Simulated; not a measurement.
# Hg: energies up the ladder

The task, for Hg: energies up the ladder.

Computed with an electronic-structure code (the levels named in each step, unless a step's input says otherwise).

## Step 1: The structure to begin with

As a file:

```xyz
1

Hg    0.0000    0.0000    0.0000
```

## Step 2: Single point, PBE0/def2-TZVPP

File input.yaml:

```yaml
crystal:
  periodic: [false, false, false]
  atoms:
    - { symbol: Hg, position_ang: [0.0, 0.0, 0.0] }
basis:
  gaussian: { orbitals: def2-TZVPP }
hamiltonian:
  xc: pbe0
```

Command:

```console
dft run input.yaml --threads 1 --pin off --max-ram 2560MiB --backend cpu --events-out ev --progress --plain --runs-dir out
```

Output:

```text
Warning: RAYON_NUM_THREADS=1 ignored (pool sized by the plan → 1); use --threads N
Engine: dft, x86_64-unknown-linux-gnu
Functional definition: PBE0
  parameter a = 0.25
  parameter kappa = 0.804
  parameter beta = 0.06672455060314922
  exchange = (1 - a)*pbe_x(kappa = kappa, mu = beta*pi^2/3) + a*exact_x
  correlation = pbe_c(beta = beta)
424 factors; their error is unknown
mean field evaluation 1: about -4177.3142 eV, gradient 2.1e0 eV
mean field evaluation 2: about -4177.3154 eV, gradient 2.0e0 eV
mean field evaluation 4: about -4177.3211 eV, gradient 5.1e-3 eV
mean field evaluation 8: about -4177.3517 eV, gradient 1.0e-5 eV
mean field -4177.35173358 eV, -153.5148446982 hartree, gradient 4.7e-6 eV, S^2 0.000000; 0 other end points of the search recorded, 0 dependent functions left out
reference -4177.35175131 eV, -153.5148453501 hartree; 10, 10 occupied and 49, 49 virtual orbitals, 424 factors
Total energy: -4177.35175131 eV, -153.5148453501 hartree
```

Wall time 0.61 s (1 thread of Intel Xeon at 2.70GHz, shared host); peak memory 0.095 GiB.

## Step 3: Single point, PBE/def2-TZVPP

Changes to input.yaml since step 2:

```diff
@@ -7,2 +7,2 @@
 hamiltonian:
-  xc: pbe0
+  xc: pbe
```

Command:

```console
dft run input.yaml --threads 1 --pin off --max-ram 2560MiB --backend cpu --events-out ev --progress --plain --runs-dir out
```

Output:

```text
Warning: RAYON_NUM_THREADS=1 ignored (pool sized by the plan → 1); use --threads N
[... 1 set-up line as earlier in the session ...]
Functional definition: PBE
[... 2 set-up lines as earlier in the session ...]
  exchange = pbe_x(kappa = kappa, mu = beta*pi^2/3)
[... 1 set-up line as earlier in the session ...]
394 factors; their error is unknown
mean field evaluation 1: about -4178.4599 eV, gradient 4.7e0 eV
mean field evaluation 2: about -4178.4346 eV, gradient 6.3e0 eV
mean field evaluation 4: about -4178.4912 eV, gradient 1.5e-2 eV
mean field evaluation 8: about -4178.4872 eV, gradient 3.2e-5 eV
mean field -4178.48724923 eV, -153.5565741289 hartree, gradient 2.7e-6 eV, S^2 0.000000; 0 other end points of the search recorded, 0 dependent functions left out
reference -4178.48727274 eV, -153.5565749929 hartree; 10, 10 occupied and 49, 49 virtual orbitals, 394 factors
Total energy: -4178.48727274 eV, -153.5565749929 hartree
```

Run time: 0.48 s. Hardware: 1 thread of Intel Xeon at 2.70GHz, shared host; peak memory 0.085 GiB.

## Step 4: Single point, r2SCAN/def2-TZVPP

Changes to input.yaml since step 3:

```diff
@@ -7,2 +7,2 @@
 hamiltonian:
-  xc: pbe
+  xc: r2scan
```

Command:

```console
dft run input.yaml --threads 1 --pin off --max-ram 2560MiB --backend cpu --events-out ev --progress --plain --runs-dir out
```

Output:

```text
Warning: RAYON_NUM_THREADS=1 ignored (pool sized by the plan → 1); use --threads N
[... 1 set-up line as earlier in the session ...]
Functional definition: r2SCAN
  parameter k0 = 0.174
  parameter k1 = 0.065
  parameter a1 = 4.9479
  exchange = r2scan_x(k0 = k0, k1 = k1, a1 = a1)
  correlation = r2scan_c
394 factors; their error is unknown
mean field evaluation 1: about -4179.2303 eV, gradient 1.8e0 eV
mean field evaluation 2: about -4179.2304 eV, gradient 2.1e0 eV
mean field evaluation 4: about -4179.2368 eV, gradient 6.6e-2 eV
mean field evaluation 8: about -4179.2302 eV, gradient 2.2e-4 eV
mean field -4179.23016741 eV, -153.5838758683 hartree, gradient 1.2e-6 eV, S^2 0.000000; 0 other end points of the search recorded, 0 dependent functions left out
reference -4179.23017547 eV, -153.5838761646 hartree; 10, 10 occupied and 49, 49 virtual orbitals, 394 factors
Total energy: -4179.23017547 eV, -153.5838761646 hartree
```

Run time: 1.4 s. Hardware: 1 thread of Intel Xeon at 2.70GHz, shared host; peak memory 0.098 GiB.

## Step 5: Single point, B3LYP/def2-TZVPP

Changes to input.yaml since step 4:

```diff
@@ -7,2 +7,2 @@
 hamiltonian:
-  xc: r2scan
+  xc: { name: B3LYP }
```

Command:

```console
dft run input.yaml --threads 1 --pin off --max-ram 2560MiB --backend cpu --events-out ev --progress --plain --runs-dir out
```

Output:

```text
Warning: RAYON_NUM_THREADS=1 ignored (pool sized by the plan → 1); use --threads N
[... 1 set-up line as earlier in the session ...]
Functional definition: B3LYP
  parameter a0 = 0.2
  parameter ax = 0.72
  parameter ac = 0.81
  exchange = (1 - a0 - ax)*slater_x + ax*b88_x + a0*exact_x
  correlation = (1 - ac)*vwn_rpa_c + ac*lyp_c
399 factors; their error is unknown
mean field evaluation 1: about -4179.0772 eV, gradient 2.8e0 eV
mean field evaluation 2: about -4179.0752 eV, gradient 3.1e0 eV
mean field evaluation 4: about -4179.0885 eV, gradient 9.1e-2 eV
mean field evaluation 8: about -4179.1121 eV, gradient 5.7e-5 eV
mean field -4179.11206183 eV, -153.5795355684 hartree, gradient 5.5e-5 eV, S^2 0.000000; 0 other end points of the search recorded, 0 dependent functions left out
reference -4179.11221028 eV, -153.5795410238 hartree; 10, 10 occupied and 49, 49 virtual orbitals, 399 factors
Total energy: -4179.11221028 eV, -153.5795410238 hartree
```

Wall time 0.85 s (1 thread of Intel Xeon at 2.70GHz, shared host); peak memory 0.095 GiB.

## Step 6: Single point, wB97M-V/def2-TZVPP

Changes to input.yaml since step 5:

```diff
@@ -7,2 +7,2 @@
 hamiltonian:
-  xc: { name: B3LYP }
+  xc: { name: wB97M-V }
```

Command:

```console
dft run input.yaml --threads 1 --pin off --max-ram 2560MiB --backend cpu --events-out ev --progress --plain --runs-dir out
```

Output, shortened:

```text
Warning: RAYON_NUM_THREADS=1 ignored (pool sized by the plan → 1); use --threads N
[...]
Functional definition: wB97M-V
[...]
  gx(w, u) = 1 - cx + cx01*u + cx10*w
  gss(w, u) = css00 + css04*u^4 + css10*w + css20*w^2 + css43*w^4*u^3
  gos(w, u) = cos00 + cos10*w + (cos20 + cos21*u)*w^2 + (cos60 + cos61*u)*w^6
[...]
      + integral(e_c_pw_mod_opposite_spin*gos(b97_w_opposite, b97_u_opposite)) + vv10(b, c)
394 factors; their error is unknown
69 factors; integrals over basis functions are off by at most 4.1e-5 eV
[...]
mean field -4174.99751724 eV, -153.4283288435 hartree, gradient 2.9e-5 eV, S^2 0.000000; 0 other end points of the search recorded, 0 dependent functions left out
reference -4174.99754570 eV, -153.4283298893 hartree; 10, 10 occupied and 49, 49 virtual orbitals, 394 factors
Total energy: -4174.99754570 eV, -153.4283298893 hartree
```

Wall time 2.2 s (1 thread of Intel Xeon at 2.70GHz, shared host); peak memory 0.13 GiB.

## Step 7: Single point, B2PLYP/def2-TZVPP

Changes to input.yaml since step 6:

```diff
@@ -7,2 +7,2 @@
 hamiltonian:
-  xc: { name: wB97M-V }
+  xc: { name: B2PLYP }
```

Command:

```console
dft run input.yaml --threads 1 --pin off --max-ram 2560MiB --backend cpu --events-out ev --progress --plain --runs-dir out
```

Output:

```text
Warning: RAYON_NUM_THREADS=1 ignored (pool sized by the plan → 1); use --threads N
[... 1 set-up line as earlier in the session ...]
Functional definition: B2PLYP
  parameter a = 0.53
  parameter c = 0.27
  exchange = (1 - a)*b88_x + a*exact_x
  correlation = (1 - c)*lyp_c + c*(mp2_os + mp2_ss)
412 factors; integrals over basis functions are off by at most 1.4e-4 eV
mean field evaluation 1: about -4168.4432 eV, gradient 1.2e0 eV
mean field evaluation 2: about -4168.4433 eV, gradient 1.2e0 eV
mean field evaluation 4: about -4168.4467 eV, gradient 1.9e-1 eV
mean field evaluation 8: about -4168.4468 eV, gradient 2.7e-5 eV
mean field -4168.44676575 eV, -153.1875931666 hartree, gradient 1.4e-6 eV, S^2 0.000000; 0 other end points of the search recorded, 0 dependent functions left out
reference -4168.44686095 eV, -153.1875966653 hartree; 10, 10 occupied and 49, 49 virtual orbitals, 412 factors
second order -20.44294134 eV of doubles, -0.00000000 eV of singles
Total energy: -4173.96645512 eV, -153.3904380095 hartree
```

Wall time 1.3 s (1 thread of Intel Xeon at 2.70GHz, shared host); peak memory 0.095 GiB.

## Step 8: Single point, LDA/def2-TZVPP

Changes to input.yaml since step 7:

```diff
@@ -7,2 +7,2 @@
 hamiltonian:
-  xc: { name: B2PLYP }
+  xc: lda
```

Command:

```console
dft run input.yaml --threads 1 --pin off --max-ram 2560MiB --backend cpu --events-out ev --progress --plain --runs-dir out
```

Output:

```text
Warning: RAYON_NUM_THREADS=1 ignored (pool sized by the plan → 1); use --threads N
[... 1 set-up line as earlier in the session ...]
Functional definition: SPW92
  exchange = slater_x
  correlation = pw_c
394 factors; their error is unknown
mean field evaluation 1: about -4171.2700 eV, gradient 1.0e1 eV
mean field evaluation 2: about -4171.1548 eV, gradient 1.3e1 eV
mean field evaluation 4: about -4171.4119 eV, gradient 2.9e-2 eV
mean field evaluation 8: about -4171.4078 eV, gradient 2.7e-5 eV
mean field -4171.40783928 eV, -153.2964106118 hartree, gradient 1.4e-5 eV, S^2 0.000000; 0 other end points of the search recorded, 0 dependent functions left out
reference -4171.40786150 eV, -153.2964114284 hartree; 10, 10 occupied and 49, 49 virtual orbitals, 394 factors
Total energy: -4171.40786150 eV, -153.2964114284 hartree
```

Run time: 0.45 s. Hardware: 1 thread of Intel Xeon at 2.70GHz, shared host; peak memory 0.082 GiB.

## Step 9: Single point, PBE0/def2-SVP

Changes to input.yaml since step 8:

```diff
@@ -5,4 +5,4 @@
 basis:
-  gaussian: { orbitals: def2-TZVPP }
+  gaussian: { orbitals: def2-SVP }
 hamiltonian:
-  xc: lda
+  xc: pbe0
```

Command:

```console
dft run input.yaml --threads 1 --pin off --max-ram 2560MiB --backend cpu --events-out ev --progress --plain --runs-dir out
```

Output, shortened:

```text
Warning: RAYON_NUM_THREADS=1 ignored (pool sized by the plan → 1); use --threads N
[... 7 set-up lines as earlier in the session ...]
200 factors; integrals over basis functions are off by at most 2.2e-4 eV
mean field evaluation 1: about -4177.2197 eV, gradient 1.4e0 eV
mean field evaluation 2: about -4177.2220 eV, gradient 1.1e0 eV
mean field evaluation 4: about -4177.2239 eV, gradient 1.4e-1 eV
mean field evaluation 8: about -4177.2240 eV, gradient 7.8e-6 eV
mean field -4177.22397203 eV, -153.5101495479 hartree, gradient 6.1e-6 eV, S^2 0.000000; 0 other end points of the search recorded, 0 dependent functions left out
reference -4177.22399002 eV, -153.5101502091 hartree; 10, 10 occupied and 22, 22 virtual orbitals, 200 factors
Total energy: -4177.22399002 eV, -153.5101502091 hartree
```

Wall time 0.48 s (1 thread of Intel Xeon at 2.70GHz, shared host); peak memory 0.079 GiB.

## Step 10: Single point, PBE/def2-SVP

Changes to input.yaml since step 9:

```diff
@@ -7,2 +7,2 @@
 hamiltonian:
-  xc: pbe0
+  xc: pbe
```

Command:

```console
dft run input.yaml --threads 1 --pin off --max-ram 2560MiB --backend cpu --events-out ev --progress --plain --runs-dir out
```

Output, shortened:

```text
Warning: RAYON_NUM_THREADS=1 ignored (pool sized by the plan → 1); use --threads N
[... 6 set-up lines as earlier in the session ...]
298 factors; their error is unknown
mean field evaluation 1: about -4178.3471 eV, gradient 3.3e0 eV
mean field evaluation 2: about -4178.3355 eV, gradient 4.1e0 eV
mean field evaluation 4: about -4178.3695 eV, gradient 4.4e-3 eV
mean field evaluation 8: about -4178.3515 eV, gradient 2.6e-5 eV
mean field -4178.35149340 eV, -153.5515851942 hartree, gradient 4.1e-6 eV, S^2 0.000000; 0 other end points of the search recorded, 0 dependent functions left out
reference -4178.35151726 eV, -153.5515860708 hartree; 10, 10 occupied and 22, 22 virtual orbitals, 298 factors
Total energy: -4178.35151726 eV, -153.5515860708 hartree
```

Wall time 0.51 s (1 thread of Intel Xeon at 2.70GHz, shared host); peak memory 0.078 GiB.

## Step 11: Total energies

| level | energy (eV) | CPU time |
| --- | --- | --- |
| PBE0/def2-TZVPP | -4177.3518 | 0.52 s |
| PBE/def2-TZVPP | -4178.4873 | 0.47 s |
| r2SCAN/def2-TZVPP | -4179.2302 | 1.3 s |
| B3LYP/def2-TZVPP | -4179.1122 | 0.81 s |
| wB97M-V/def2-TZVPP | -4174.9975 | 2.2 s |
| B2PLYP/def2-TZVPP | -4173.9665 | 1.3 s |
| LDA/def2-TZVPP | -4171.4079 | 0.42 s |
| PBE0/def2-SVP | -4177.2240 | 0.43 s |
| PBE/def2-SVP | -4178.3515 | 0.48 s |

## Step 12: Summary of results

| quantity | value |
| --- | --- |
| energy at PBE/def2-SVP | -4178.352 eV |

In words: These totals serve in differences with atoms or fragments at the same level; alone they don't rank the methods. Heavy atoms carry effective core potentials in def2 sets, and spin-orbit coupling is left out.
